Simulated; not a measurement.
# NdCo3: the cost of one run

Method: DFT PBE, scalar-relativistic, plane waves, PAW.

6 further runs of the same task are left out: 5 that didn't finish, 1 set aside as unsound or not needed. Runs told in other sessions of the task aren't counted.

**1. The starting structure**

It takes space group Pm-3m (No. 221, cubic). The conventional cell has a = 4.004 Å, b = 4.004 Å, c = 4.004 Å, α = 90.00°, β = 90.00°, γ = 90.00°. Nd (site symmetry m-3m) has 12 Co at 2.83 Å in its first shell of neighbours. Around Co (site symmetry 4/mmm) lie 4 Nd at 2.83 Å and 8 Co at 2.83 Å.

As a file:

```cif
data_structure
_symmetry_space_group_name_H-M 'Pm-3m'
_symmetry_Int_Tables_number 221
_cell_length_a 4.0040
_cell_length_b 4.0040
_cell_length_c 4.0040
_cell_angle_alpha 90.000
_cell_angle_beta 90.000
_cell_angle_gamma 90.000
_cell_volume 64.19
loop_
_atom_site_label
_atom_site_type_symbol
_atom_site_symmetry_multiplicity
_atom_site_Wyckoff_symbol
_atom_site_fract_x
_atom_site_fract_y
_atom_site_fract_z
_atom_site_occupancy
Nd1 Nd 1 a 0.00000 0.00000 0.00000 1
Co1 Co 3 c 0.00000 0.50000 0.50000 1
```

The moments start at Nd 3.00; Co 1.50 μB.

**2. The first run**

Contents of input.yaml:

```yaml
crystal:
  lattice:
    - [4.0039544227, 0.0, 0.0]
    - [0.0, 4.0039544227, 0.0]
    - [0.0, 0.0, 4.0039544227]
  atoms:
    - { symbol: Nd, position: [0.0, 0.0, 0.0], spin: 3.0 }
    - { symbol: Co, position: [0.0, 0.5, 0.5], spin: 1.5 }
    - { symbol: Co, position: [0.5, 0.5, 0.0], spin: 1.5 }
    - { symbol: Co, position: [0.5, 0.0, 0.5], spin: 1.5 }
basis:
  ecutwfc: 420
  ecutrho_ratio: 4
kpoints:
  mp_grid: { grid: [8, 8, 8] }
hamiltonian:
  xc: pbe
scf:
  occupations: { method: gaussian, width: 0.05 }
output:
  forces: true
  stress: true
  eigenvalues: true
  populations: true
magnetization:
  spin_polarized: true
```

Launch:

```console
$ dft run input.yaml --threads 2 --pin off --max-ram 2662MiB --backend cpu --events-out ev --progress --plain --runs-dir out
```

What time and memory should one allow on 2 threads of Arm Neoverse V2, shared host?

About 79 s, with a peak of 0.62 GiB.
